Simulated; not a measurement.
# Monolayer Mo2NO2 (M2XT2-fcc type, a generated structure): relaxation and tunnelling images

Aim: relax monolayer Mo2NO2 (M2XT2-fcc type, a generated structure), then simulate its STM images at several biases.

Method: DFT PBE+D3(BJ), scalar-relativistic, plane waves, PAW.

### 1 The system as given

The structure is trigonal, space group P-3m1 (No. 164). The conventional cell has a = 2.976 Å, b = 2.976 Å, c = 22.733 Å, α = 90.00°, β = 90.00°, γ = 120.00°. Mo (site symmetry 3m) is surrounded by 3 O at 2.08 Å and 3 N at 2.10 Å. N (site symmetry -3m) has 6 Mo at 2.10 Å as nearest neighbours. O (site symmetry 3m) is surrounded by 3 Mo at 2.08 Å.

As a file:

```
Mo N O
1.0
     2.97632    0.00000    0.00000
    -1.48816    2.57757    0.00000
     0.00000    0.00000   22.73294
Mo N O
2 1 2
Direct
  0.33333 0.66667 0.55279
  0.66667 0.33333 0.44721
  0.00000 0.00000 0.50000
  0.66667 0.33333 0.60410
  0.33333 0.66667 0.39590
```

Free-standing sheet.

### 2 Relaxing the sheet and its cell in the plane

Contents of input.yaml:

```yaml
crystal:
  lattice:
    - [2.97632, 0.0, 0.0]
    - [-1.48816, 2.57756873, 0.0]
    - [0.0, 0.0, 22.7329375996]
  atoms:
    - { symbol: Mo, position: [0.33333333, 0.66666667, 0.5527939701], spin: 1.0 }
    - { symbol: Mo, position: [0.66666667, 0.33333333, 0.4472060299], spin: 1.0 }
    - { symbol: "N", position: [0.0, 0.0, 0.5] }
    - { symbol: O, position: [0.66666667, 0.33333333, 0.6040986801] }
    - { symbol: O, position: [0.33333333, 0.66666667, 0.3959013199] }
basis:
  ecutwfc: 420.0
  fft_grid_basis: typed
kpoints:
  mp_grid: { grid: [15, 15, 1] }
hamiltonian:
  xc: pbe
  dispersion: d3bj
  pseudopotentials: { kind: paw }
scf:
  occupations: { method: gaussian, width: 0.05 }
output:
  forces: true
  eigenvalues: true
  populations: true
  stress: true
efield:
  axis: 3
  dipole_correction: true
  ramp_width: 0.04
magnetization:
  spin_polarized: true
relax:
  adjacent_minimum: "off"
  f_tol: 0.02
  max_steps: 60
  cell: { fix: [c, alpha, beta], stress_tol: 0.05 }
```

On the command line:

```bash
dft run input.yaml --threads 1 --pin off --max-ram 2211MiB --backend cpu --events-out ev --progress --plain --runs-dir out
```

Log:

```text
Warning: RAYON_NUM_THREADS=1 ignored (pool sized by the plan → 1); use --threads N
Engine: dft, aarch64-unknown-linux-gnu
Pseudopotentials: kind: paw
Pseudopotential: Mo, paw, valence charge 14, recommended cutoff 420 eV (normal), Mo.paw
Pseudopotential: N, paw, valence charge 5, recommended cutoff 420 eV (normal), N.paw
Pseudopotential: O, paw, valence charge 6, recommended cutoff 420 eV (normal), O.paw
Functional definition: PBE
  parameter kappa = 0.804
  parameter beta = 0.06672455060314922
  exchange = pbe_x(kappa = kappa, mu = beta*pi^2/3)
  correlation = pbe_c(beta = beta)
Crystal: 5 atoms, lattice volume = 174.400 Å³
Basis set: ecut = 420 eV, 3303 PW (Γ), exchange–correlation on 40×40×320 points (8 copies of the dense FFT grid, shifted against one another)
Bands: 29, of which v1, the nominal top of the filled ones, is band 23 counted from 1 (22 counted from 0)
Symmetry: 6 space group operations
k-points: 27 of 225 (time reversal used)
Non-local potential: Mo, projectors of the file, l = 0: 3, l = 1: 2, l = 2: 2, l = 3: 1
Non-local potential: N, projectors of the file, l = 0: 2, l = 1: 2, l = 2: 1
Non-local potential: O, projectors of the file, l = 0: 2, l = 1: 2, l = 2: 1
PAW form: soft (Blöchl's): semilocal exchange-correlation on the pseudo side does not see the compensation charge
PAW one-centre angular grid: Mo, 590 points (default); XC on 64 Gauss nodes
PAW one-centre angular grid: N, 110 points (default); XC on 64 Gauss nodes
PAW one-centre angular grid: O, 110 points (default); XC on 64 Gauss nodes
Initial density: superposition of atomic densities (neutral atoms: chi_scale 0, normalization atom)
Starting moments: Σ|m| = 2 μB on 2 of 5 sites
Initial wavefunctions: pseudopotential atomic-orbital guess
Functional: x = pbe(κ = 0.804, μ = 0.2195149727645171), c = pbe(β = 0.06672455060314922)
SCF iter   1: F=—  HF=-11438.264965 eV  |F-HF|=—  |Δ(HF+E_count)|=         —  Δρ=6.08e-2 (↑6.08e-2 ↓5.52e-2)  dr2=2.84e1  dr2_m=7.16e-2  M=1.273 μB ∫|m|=1.310 μB  β_m=0.83  ethr=3.10e-3  p=0.000 e·Å  D=1.19e-16 V/Å  ΔV_dip=-0.00 eV  dr2_dipole=6.34e-8  V_vac-E_F(+/−)=6.39/6.39 eV  ⟨swp⟩=9.1  Hψ=8784  notcnv=0
Mixer restart at iter 1: flushing history
efield: sawtooth ramp at fractional position 0.9800 (placed from the atoms, in the widest stretch of the axis that holds none; the zero of the levels goes with the place), width 0.0400; the density the first Hamiltonian is built on has a dipole p = 0.000 e·Å; the dipole correction subtracts the counter field D = 1.19e-16 V/Å, which shifts the + side's vacuum level by -0.00 eV against the − side's; the planar-averaged density in the ramp window peaks in size at 4.6e-6 e/Å³
preconditioner: auto → LDOS  [metal: Δε(μ)=0.028 eV  Ē_g=11.357 eV  σ=0.050 eV  W_gap=0.30  n_scr=14 (ndim 8)  ℏωp=15.1 eV  f_vac=0.669  D(μ)=2.51/eV (n_scr^D=10)]
spin=Collinear: LDOS preconditioning applied to the charge; magnetization (m = ρ↑ − ρ↓) channel mixes plain (no charge-response kernel on spin).
SCF iter   2: F=—  HF=-11433.901404 eV  |F-HF|=—  |Δ(HF+E_count)|=    4.36e0  Δρ=3.48e-2 (↑3.48e-2 ↓3.36e-2)  dr2=1.05e1  dr2_m=4.91e-3  M=1.171 μB ∫|m|=1.213 μB  β_m=0.37  ethr=3.10e-3  p=0.000 e·Å  D=8.76e-6 V/Å  ΔV_dip=-0.00 eV  dr2_dipole=1.58e-8  V_vac-E_F(+/−)=6.26/6.26 eV  ⟨swp⟩=4.0  Hψ=4486  notcnv=0  defer=83  κ⁻¹=1.0e0(r=1)
SCF iter   3: F=—  HF=-11431.835815 eV  |F-HF|=—  |Δ(HF+E_count)|=    2.07e0  Δρ=1.27e-2 (↑1.27e-2 ↓1.21e-2)  dr2=7.35e-1  dr2_m=1.87e-2  M=1.012 μB ∫|m|=1.048 μB  β_m=1.00  ethr=3.10e-3  p=0.000 e·Å  D=2.38e-5 V/Å  ΔV_dip=-0.00 eV  dr2_dipole=1.86e-7  V_vac-E_F(+/−)=6.33/6.33 eV  ⟨swp⟩=3.9  Hψ=4687  notcnv=0  defer=84  κ⁻¹=5.2e-3(r=2)
SCF iter   4: F=—  HF=-11431.820638 eV  |F-HF|=—  |Δ(HF+E_count)|=   1.52e-2  Δρ=4.94e-3 (↑4.77e-3 ↓4.94e-3)  dr2=1.84e-1  dr2_m=6.05e-4  M=0.972 μB ∫|m|=0.996 μB  β_m=1.00  ethr=1.63e-3  p=0.000 e·Å  D=1.17e-5 V/Å  ΔV_dip=-0.00 eV  dr2_dipole=2.13e-9  V_vac-E_F(+/−)=6.45/6.45 eV  ⟨swp⟩=2.3  Hψ=2641  notcnv=0  defer=85  κ⁻¹=3.0e-3(r=3)
SCF iter   5: F=—  HF=-11431.848562 eV  |F-HF|=—  |Δ(HF+E_count)|=         —  Δρ=4.27e-3 (↑3.84e-3 ↓4.27e-3)  dr2=2.11e-2  dr2_m=2.16e-2  M=0.576 μB ∫|m|=0.593 μB  β_m=0.80  ethr=4.09e-4  p=0.000 e·Å  D=6.39e-6 V/Å  ΔV_dip=-0.00 eV  dr2_dipole=6.77e-10  V_vac-E_F(+/−)=6.41/6.41 eV  ⟨swp⟩=2.2  Hψ=2535  notcnv=0  defer=85  κ⁻¹=3.0e-3(r=3)
SCF iter   6: F=—  HF=-11431.870116 eV  |F-HF|=—  |Δ(HF+E_count)|=   2.16e-2  Δρ=4.26e-3 (↑3.90e-3 ↓4.26e-3)  dr2=1.42e-2  dr2_m=2.36e-2  M=0.268 μB ∫|m|=0.284 μB  β_m=0.65  ethr=4.70e-5  p=0.000 e·Å  D=4.05e-6 V/Å  ΔV_dip=-0.00 eV  dr2_dipole=1.09e-9  V_vac-E_F(+/−)=6.33/6.33 eV  ⟨swp⟩=2.3  Hψ=2769  notcnv=0  defer=83  κ⁻¹=8.8e-5(r=4)
SCF iter   7: F=—  HF=-11431.870032 eV  |F-HF|=—  |Δ(HF+E_count)|=   8.32e-5  Δρ=4.10e-3 (↑3.76e-3 ↓4.10e-3)  dr2=1.05e-2  dr2_m=2.24e-2  M=0.182 μB ∫|m|=0.199 μB  β_m=0.30  ethr=3.16e-5  p=0.000 e·Å  D=3.21e-6 V/Å  ΔV_dip=-0.00 eV  dr2_dipole=7.42e-10  V_vac-E_F(+/−)=6.31/6.31 eV  ⟨swp⟩=1.3  Hψ=1638  notcnv=0  defer=83  κ⁻¹=4.5e-6(r=5)
SCF iter   8: F=—  HF=-11431.842933 eV  |F-HF|=—  |Δ(HF+E_count)|=   2.71e-2  Δρ=1.40e-3 (↑1.06e-3 ↓1.40e-3)  dr2=1.34e-3  dr2_m=2.27e-3  M=0.081 μB ∫|m|=0.082 μB  β_m=0.30  ethr=2.34e-5  p=-0.000 e·Å  D=-1.55e-6 V/Å  ΔV_dip=0.00 eV  dr2_dipole=6.88e-10  V_vac-E_F(+/−)=6.22/6.22 eV  ⟨swp⟩=2.4  Hψ=3105  notcnv=0  defer=84  κ⁻¹=1.4e-6(r=6)
SCF iter   9: F=—  HF=-11431.839123 eV  |F-HF|=—  |Δ(HF+E_count)|=   3.81e-3  Δρ=3.31e-4 (↑2.32e-4 ↓3.31e-4)  dr2=2.72e-4  dr2_m=9.89e-5  M=-0.001 μB ∫|m|=0.010 μB  β_m=0.37  ethr=2.98e-6  p=-0.000 e·Å  D=-1.12e-6 V/Å  ΔV_dip=0.00 eV  dr2_dipole=2.10e-10  V_vac-E_F(+/−)=6.23/6.23 eV  ⟨swp⟩=2.7  Hψ=2633  notcnv=0  defer=83  κ⁻¹=6.0e-7(r=7)
SCF iter  10: F=—  HF=-11431.839465 eV  |F-HF|=—  |Δ(HF+E_count)|=   3.42e-4  Δρ=2.99e-4 (↑2.99e-4 ↓2.58e-4)  dr2=3.06e-5  dr2_m=1.19e-4  M=-0.031 μB ∫|m|=0.032 μB  β_m=1.00  ethr=6.03e-7  p=-0.000 e·Å  D=-2.74e-7 V/Å  ΔV_dip=0.00 eV  dr2_dipole=2.38e-12  V_vac-E_F(+/−)=6.24/6.24 eV  ⟨swp⟩=2.8  Hψ=3006  notcnv=0  defer=82  κ⁻¹=2.4e-7(r=8)
SCF iter  11: F=—  HF=-11431.839175 eV  |F-HF|=—  |Δ(HF+E_count)|=   2.90e-4  Δρ=4.60e-5 (↑3.89e-5 ↓4.60e-5)  dr2=6.13e-6  dr2_m=1.44e-6  M=-0.037 μB ∫|m|=0.038 μB  β_m=1.00  ethr=6.79e-8  p=-0.000 e·Å  D=-6.66e-8 V/Å  ΔV_dip=0.00 eV  dr2_dipole=3.43e-14  V_vac-E_F(+/−)=6.24/6.24 eV  ⟨swp⟩=2.8  Hψ=3185  notcnv=0  defer=82  κ⁻¹=2.4e-7(r=8)
SCF iter  12: F=—  HF=-11431.839176 eV  |F-HF|=—  |Δ(HF+E_count)|=   7.31e-7  Δρ=1.90e-5 (↑1.66e-5 ↓1.90e-5)  dr2=7.19e-7  dr2_m=2.67e-7  M=-0.031 μB ∫|m|=0.032 μB  β_m=1.00  ethr=1.36e-8  p=-0.000 e·Å  D=-5.48e-8 V/Å  ΔV_dip=0.00 eV  dr2_dipole=8.91e-14  V_vac-E_F(+/−)=6.24/6.24 eV  ⟨swp⟩=3.1  Hψ=3023  notcnv=0  defer=82  κ⁻¹=2.5e-6(r=8)
SCF iter  13: F=—  HF=-11431.839176 eV  |F-HF|=—  |Δ(HF+E_count)|=   3.11e-7  Δρ=1.29e-5 (↑1.29e-5 ↓1.10e-5)  dr2=1.77e-7  dr2_m=1.70e-7  M=-0.027 μB ∫|m|=0.028 μB  β_m=1.00  ethr=1.60e-9  p=-0.000 e·Å  D=-1.94e-8 V/Å  ΔV_dip=0.00 eV  dr2_dipole=2.84e-14  V_vac-E_F(+/−)=6.24/6.24 eV  ⟨swp⟩=2.4  Hψ=3002  notcnv=0  defer=82  κ⁻¹=1.1e-6(r=8)
SCF iter  14: F=—  HF=-11431.839176 eV  |F-HF|=—  |Δ(HF+E_count)|=   4.10e-8  Δρ=1.72e-5 (↑1.72e-5 ↓1.65e-5)  dr2=7.05e-8  dr2_m=4.26e-7  M=-0.025 μB ∫|m|=0.026 μB  β_m=1.00  ethr=3.94e-10  p=-0.000 e·Å  D=-9.77e-9 V/Å  ΔV_dip=0.00 eV  dr2_dipole=4.92e-15  V_vac-E_F(+/−)=6.24/6.24 eV  ⟨swp⟩=3.0  Hψ=3265  notcnv=0  defer=82  κ⁻¹=4.4e-8(r=8)
SCF iter  15: F=—  HF=-11431.839177 eV  |F-HF|=—  |Δ(HF+E_count)|=   1.20e-6  Δρ=2.03e-5 (↑2.03e-5 ↓1.90e-5)  dr2=2.72e-8  dr2_m=6.01e-7  M=-0.022 μB ∫|m|=0.022 μB  β_m=1.00  ethr=1.57e-10  p=-0.000 e·Å  D=-1.69e-8 V/Å  ΔV_dip=0.00 eV  dr2_dipole=1.27e-14  V_vac-E_F(+/−)=6.24/6.24 eV  ⟨swp⟩=3.2  Hψ=3351  notcnv=0  defer=82  κ⁻¹=2.7e-8(r=8)
SCF iter  16: F=—  HF=-11431.839178 eV  |F-HF|=—  |Δ(HF+E_count)|=   1.27e-6  Δρ=1.87e-5 (↑1.87e-5 ↓1.75e-5)  dr2=1.91e-8  dr2_m=5.13e-7  M=-0.020 μB ∫|m|=0.020 μB  β_m=1.00  ethr=6.05e-11  p=-0.000 e·Å  D=-1.94e-8 V/Å  ΔV_dip=0.00 eV  dr2_dipole=1.95e-14  V_vac-E_F(+/−)=6.24/6.24 eV  ⟨swp⟩=3.2  Hψ=3573  notcnv=0  defer=82  κ⁻¹=9.3e-8(r=8)
SCF iter  17: F=—  HF=-11431.839181 eV  |F-HF|=—  |Δ(HF+E_count)|=   3.06e-6  Δρ=1.28e-5 (↑1.28e-5 ↓1.19e-5)  dr2=7.25e-9  dr2_m=2.37e-7  M=-0.013 μB ∫|m|=0.013 μB  β_m=1.00  ethr=4.25e-11  p=-0.000 e·Å  D=-8.15e-9 V/Å  ΔV_dip=0.00 eV  dr2_dipole=8.04e-15  V_vac-E_F(+/−)=6.24/6.24 eV  ⟨swp⟩=4.2  Hψ=4701  notcnv=0  defer=82  κ⁻¹=2.2e-7(r=8)
SCF iter  18: F=—  HF=-11431.839184 eV  |F-HF|=—  |Δ(HF+E_count)|=   2.30e-6  Δρ=4.56e-6 (↑4.56e-6 ↓4.50e-6)  dr2=2.86e-9  dr2_m=3.14e-8  M=-0.004 μB ∫|m|=0.004 μB  β_m=1.00  ethr=1.61e-11  p=0.000 e·Å  D=8.73e-9 V/Å  ΔV_dip=-0.00 eV  dr2_dipole=5.72e-15  V_vac-E_F(+/−)=6.24/6.24 eV  ⟨swp⟩=5.6  Hψ=5375  notcnv=0  defer=82  κ⁻¹=5.5e-7(r=8)
SCF iter  19: F=—  HF=-11431.839184 eV  |F-HF|=—  |Δ(HF+E_count)|=   3.38e-7  Δρ=1.06e-6 (↑1.03e-6 ↓1.06e-6)  dr2=1.26e-9  dr2_m=1.35e-9  M=-0.001 μB ∫|m|=0.001 μB  β_m=1.00  ethr=6.35e-12  p=0.000 e·Å  D=8.59e-9 V/Å  ΔV_dip=-0.00 eV  dr2_dipole=1.08e-14  V_vac-E_F(+/−)=6.24/6.24 eV  ⟨swp⟩=4.2  Hψ=4712  notcnv=0  defer=82  κ⁻¹=1.9e-5(r=8)
SCF iter  20: F=—  HF=-11431.839184 eV  |F-HF|=—  |Δ(HF+E_count)|=   5.14e-8  Δρ=5.31e-7 (↑5.06e-7 ↓5.31e-7)  dr2=4.23e-10  dr2_m=2.50e-10  M=-0.000 μB ∫|m|=0.000 μB  β_m=1.00  ethr=2.79e-12  p=0.000 e·Å  D=4.13e-9 V/Å  ΔV_dip=-0.00 eV  dr2_dipole=3.88e-15  V_vac-E_F(+/−)=6.24/6.24 eV  ⟨swp⟩=4.1  Hψ=4501  notcnv=0  defer=82  κ⁻¹=1.4e-4(r=8)
SCF iter  21: F=—  HF=-11431.839184 eV  |F-HF|=—  |Δ(HF+E_count)|=   4.92e-9  Δρ=5.59e-7 (↑5.59e-7 ↓4.77e-7)  dr2=2.15e-10  dr2_m=3.42e-10  M=0.000 μB ∫|m|=0.000 μB  β_m=1.00  ethr=1.00e-12  p=0.000 e·Å  D=2.12e-9 V/Å  ΔV_dip=-0.00 eV  dr2_dipole=4.61e-16  V_vac-E_F(+/−)=6.24/6.24 eV  ⟨swp⟩=9.4  Hψ=7277  notcnv=0  κ⁻¹=2.6e-4(r=8)
SCF iter  22: F=—  HF=-11431.839184 eV  |F-HF|=—  |Δ(HF+E_count)|=   3.17e-9  Δρ=2.52e-7 (↑2.21e-7 ↓2.52e-7)  dr2=2.47e-11  dr2_m=8.03e-11  M=-0.000 μB ∫|m|=0.000 μB  β_m=1.00  ethr=1.00e-12  p=0.000 e·Å  D=7.91e-10 V/Å  ΔV_dip=-0.00 eV  dr2_dipole=1.42e-17  V_vac-E_F(+/−)=6.24/6.24 eV  ⟨swp⟩=3.7  Hψ=4288  notcnv=0  κ⁻¹=1.9e-5(r=8)
SCF iter  23: F=—  HF=-11431.839184 eV  |F-HF|=—  |Δ(HF+E_count)|=  4.49e-10  Δρ=3.15e-7 (↑3.15e-7 ↓2.78e-7)  dr2=1.05e-11  dr2_m=1.36e-10  M=0.000 μB ∫|m|=0.000 μB  β_m=1.00  ethr=1.00e-12  p=0.000 e·Å  D=4.42e-10 V/Å  ΔV_dip=-0.00 eV  dr2_dipole=1.12e-16  V_vac-E_F(+/−)=6.24/6.24 eV  ⟨swp⟩=3.1  Hψ=4142  notcnv=0  κ⁻¹=2.0e-5(r=8)
SCF iter  24: F=-11431.839184 eV  HF=-11431.839184 eV  |F-HF|=9.28e-11  |Δ(HF+E_count)|=  6.89e-10  Δρ=1.44e-7 (↑1.44e-7 ↓1.35e-7)  dr2=2.66e-12  dr2_m=3.04e-11  M=-0.000 μB ∫|m|=0.000 μB  ethr=1.00e-12  p=-0.000 e·Å  D=-1.18e-10 V/Å  ΔV_dip=0.00 eV  dr2_dipole=5.57e-19  V_vac-E_F(+/−)=6.24/6.24 eV  ⟨swp⟩=3.0  Hψ=4142  notcnv=0
WARN: the starting moments were not kept: the SCF closed with an absolute magnetisation of 6.6e-5 μB, where they sum to 2 μB in size (2 sites). That is at most 0.1 of that sum. Measured as dr2_m measures the in/out step, that magnetisation stands 7.2e-10 eV from none, at or under the dr2_threshold of 1.0e-7 eV: it is no larger than a step whose dr2_m would equal this threshold. The system may hold no moment; this SCF shows only that its start led to no more than that. To try another start: raise the starting moments (crystal.atoms[].spin, magnetization.per_species, magnetization.initial_magnetization, or on a non-collinear deck that types none of these the spinor_matrix: blocks that start its atoms; where the total moment is fixed, keep their sum and leave initial_magnetization as it is; typed ones take the place of any that the run laid by itself, positive ones on a crystal's lanthanoids without a Hubbard term where scf.initial_density.shell_occupations: [] is typed) or, if the notice of its spin-set hold's release reads "site moments contracting" or "site moments show no strong build", lengthen the hold (scf.mixing.spin_hold: { on: { confirm: 4 } }). Each may lead to a state that holds a moment. A second SCF, from the converged charge density, with the starting moments and any scf.initial_density.shell_occupations laid on it anew, would have followed, and was not run: the deck does not ask for one (magnetization.retry_lost_moments is false, the default). To let it run, set magnetization.retry_lost_moments: true and run the deck again, where that key's refused combinations let it; where memory then withholds it, that run's warning says so.
SCF 1 converged in 24 iterations: F = -11431.839184 eV  dr2 = 2.66e-12
relax step   1: F+E_penalty+E_count = -11431.83918401 eV  Δ(F+E_penalty+E_count) = +0.000e0 eV  max|allowed force component| = 1.279e0 eV/Å  Δτ_max = 0.0000 Å  P = +1.111 GPa  Ω = 174.400 Å³  fix = [c, alpha, beta]  reactions: c +0.309 GPa  (24 SCF iters, dr2 threshold 1.00e-7 eV, accepted)
[... 37 lines left out ...]
relax step   2: F+E_penalty+E_count = -11431.90264046 eV  Δ(F+E_penalty+E_count) = -6.346e-2 eV  max|allowed force component| = 1.788e-1 eV/Å  Δτ_max = 0.0391 Å  P = -0.238 GPa  Ω = 178.894 Å³  energy of the carried Pulay correction = -5.376e-3 eV  fix = [c, alpha, beta]  reactions: c -1.080 GPa  (24 SCF iters, dr2 threshold 5.00e-7 eV, accepted)
[... 68 lines left out ...]
relax step   5: F+E_penalty+E_count = -11431.87792465 eV  Δ(F+E_penalty+E_count) = +3.393e-1 eV  max|allowed force component| = 1.975e0 eV/Å  Δτ_max = 0.1931 Å  P = +1.139 GPa  Ω = 204.516 Å³  energy of the carried Pulay correction = -3.360e-2 eV  fix = [c, alpha, beta]  (17 SCF iters, dr2 threshold 5.00e-7 eV, rejected (line search))
[... 95 lines left out ...]
relax step  10: F+E_penalty+E_count = -11432.37030351 eV  Δ(F+E_penalty+E_count) = -1.738e-4 eV  max|allowed force component| = 5.888e-3 eV/Å  Δτ_max = 0.0050 Å  P = +0.037 GPa  Ω = 194.158 Å³  energy of the carried Pulay correction = -8.801e-4 eV  fix = [c, alpha, beta]  reactions: c +0.016 GPa  (10 SCF iters, dr2 threshold 3.66e-7 eV, accepted)
[... 47 lines left out ...]
relax step  13: F+E_penalty+E_count = -11432.37119984 eV  Δ(F+E_penalty+E_count) = -1.001e-4 eV  max|allowed force component| = 1.533e-3 eV/Å  Δτ_max = 0.0000 Å  P = -0.003 GPa  Ω = 194.257 Å³  fix = [c, alpha, beta]  reactions: c -0.007 GPa  stress off target by 1.04e-3 GPa on what of the cell is left free  SCF on the basis re-selected at this cell (its energy is not comparable with the rows above)  (9 SCF iters)
[... 1 line left out ...]
SCF converged after 9 iterations
Stability not checked: this state was not tested for a lower state beside it, because the mixer in use, unlike msr1, does not test its closes by its own steps (another_mixer; see scf.mixing.algorithm and scf.lower_state_search)
Magnetization: -0.0000 μB (22.5000 up, 22.5000 down)
Absolute magnetization: 0.0000 μB (∫|ρ↑−ρ↓|, with the PAW one-centre terms)
Spin contamination: 0.0000 ħ² per cell (⟨S²⟩ above its minimum at these occupations)
Per-site moments (μB) at R_I (Å): [(-1.0506797172591848e-7, 0.8624402694170157), (-1.0294259860044098e-7, 0.8624402805184), (-4.27298851054698e-9, 0.8633036877101674), (1.3699436535164102e-8, 0.8624402694170157), (1.3945171877061602e-8, 0.8624402805184)]
Free energy (F): -11432.371200 eV
Harris-Foulkes:  -11432.371200 eV  (|F-HF|=3.64e-11)
Internal energy: -11432.368850 eV  (E = F + TS)
E sigma→0 (E₀):  -11432.370025 eV
Entropy (-TS):   -0.002350 eV (-0.470 meV/atom)
Fermi energy:    -0.046178 eV
Dipole field:    D = -0.000000 V/Å  (p = -0.000000 e·Å, saw-weighted, corrected)
Work function:   Φ+ = 6.0918 eV   Φ− = 6.0918 eV
Levels:          The Fermi level and band energies are counted from a zero that moves with the ramp; work functions are not
--- Per-component energies (eV) ---
  E_band       = -900.020956
  E_kinetic    = 1365.163214
  E_local      = -52141.028175  (includes V_loc(G=0)·N_el)
  E_nonlocal   = 425.756382
  E_hartree    = 25274.626252
  E_xc         = -574.590148
  E_vxc        = -722.768647  (∫ρ·V_xc dr)
  E_paw        = -6844.578741  (= ΣΔE_a)
  E_vpaw       = -376.401334  (= ΣTr[D̂ρ^β])
  E_aug_tail   = 0.005019  (compensation charges beyond the density's cutoff)
  E_efield     = 0.000000  (sawtooth field / dipole correction)
  E_vefield    = 0.000000  (∫n·V_field dr)
  E_ewald      = 21063.479243
  E_disp       = -1.201896  (pairwise vdW)
  E_smearing   = -0.002350  (= −TS)
  E_closure    = -0.000000  (closes the sum)
  Σ components = -11432.371200   (vs F -11432.371200, Δ=0.00e0)
--- Forces (eV/Å), atoms counted from 1 ---
  atom   1  Mo     0.00000000    -0.00000000     0.00125953
  atom   2  Mo    -0.00000000     0.00000000    -0.00125999
  atom   3  N     -0.00000000    -0.00000000    -0.00000035
  atom   4  O      0.00000000    -0.00000000    -0.00153176
  atom   5  O      0.00000000     0.00000000     0.00153265
  max |Σ_I F_I| component: 8.58e-8 eV/Å
--- Stress (GPa, compression-positive) ---
       -0.001042       0.000000      -0.000000
        0.000000      -0.001042       0.000000
       -0.000000       0.000000      -0.007109
  P = ⅓ Tr σ = -0.0031 GPa (-0.031 kbar)
--- Band table (eV; the first three rows and the last of 54) ---
[... 4 lines left out ...]
--- Relaxed structure (10 steps of the walk, 9 accepted, 3 SCFs on fresh bases) ---
  F+E_penalty+E_count = -11432.37119984 eV   max|allowed force component| = 1.533e-3 eV/Å   (the final SCF, on the basis selected at the relaxed cell)
  cell:  # Å, volume = 194.2569 Å³
    - [3.141196488881974, 0.0, -1.4203310637496514e-126]
    - [-1.570598244440987, 2.720355957650272, -1.047136351688624e-126]
    - [-1.0848395818221719e-125, -1.5498571812795703e-125, 22.7329375996]
  atoms:
    - { symbol: Mo, position: [0.3333333333333333, 0.6666666666666666, 0.5459472543792492] }
    - { symbol: Mo, position: [0.6666666666666666, 0.3333333333333333, 0.45405274603342277] }
    - { symbol: N, position: [2.1788198097474885e-32, 4.3610907357625995e-32, 0.500000001553892] }
    - { symbol: O, position: [0.6666666666666666, 0.3333333333333333, 0.5917097407509164] }
    - { symbol: O, position: [0.3333333333333333, 0.6666666666666666, 0.4082902572825196] }
--- Löwdin populations: 5 sites ---
  site symbol       q [e]    m [muB]
     0     Mo     12.9677    -0.0000
     1     Mo     12.9677    -0.0000
     2      N      5.6049    -0.0000
     3      O      6.6190     0.0000
     4      O      6.6190     0.0000
  spilling = 0.004925 (of n_electrons = 45.000000)
```

It took 13 min on 1 thread of Arm Neoverse V1, shared host; peak memory 0.57 GiB.

Step by step:

| step | energy from step 1 (eV/cell) | largest force component (eV/Å) |
| --- | --- | --- |
| 1 | 0.0000 | 1.2793 |
| 2 | -0.0635 | 0.1788 |
| 3 | -0.1255 | 1.2489 |
| 4 | -0.3780 | 1.9207 |
| 5 | -0.0387 | 1.9747 |
| 6 | -0.4893 | 0.0681 |
| 7 | -0.4892 | 0.0181 |
| 8 | -0.4894 | 0.0007 |
| 9 | -0.5309 | 0.0012 |
| 10 | -0.5311 | 0.0059 |
| 11 | -0.5320 | 0.0059 |
| 12 | -0.5319 | 0.0015 |
| 13 | -0.5320 | 0.0015 |

Step 1 is the start. Steps 9, 11, 13 each repeat the geometry before them on a plane-wave basis chosen anew, so the energy can jump there without any move. Step 5 was tried and not accepted.

|  | before | after | change |
| --- | --- | --- | --- |
| a (Å) | 2.976 | 3.141 | +5.5 % |
| b (Å) | 2.976 | 3.141 | +5.5 % |
| γ (°) | 120.00 | 120.00 | +0.0 % |
| thickness between outer atoms (Å) | 4.733 | 4.170 | -11.9 % |

The cell repeats along c, and a dipole correction in the vacuum removes the field between the copies.

This gives work function 6.09 eV.

### 3 The cell for the images

Clean surface before relaxation. Layers, bottom to top:

```tsv
plane	atoms per cell	height over the lowest (Å)
1	O	0.00
2	Mo	1.04
3	N	2.08
4	Mo	3.13
5	O	4.17
```

[end of part 1 of 3]
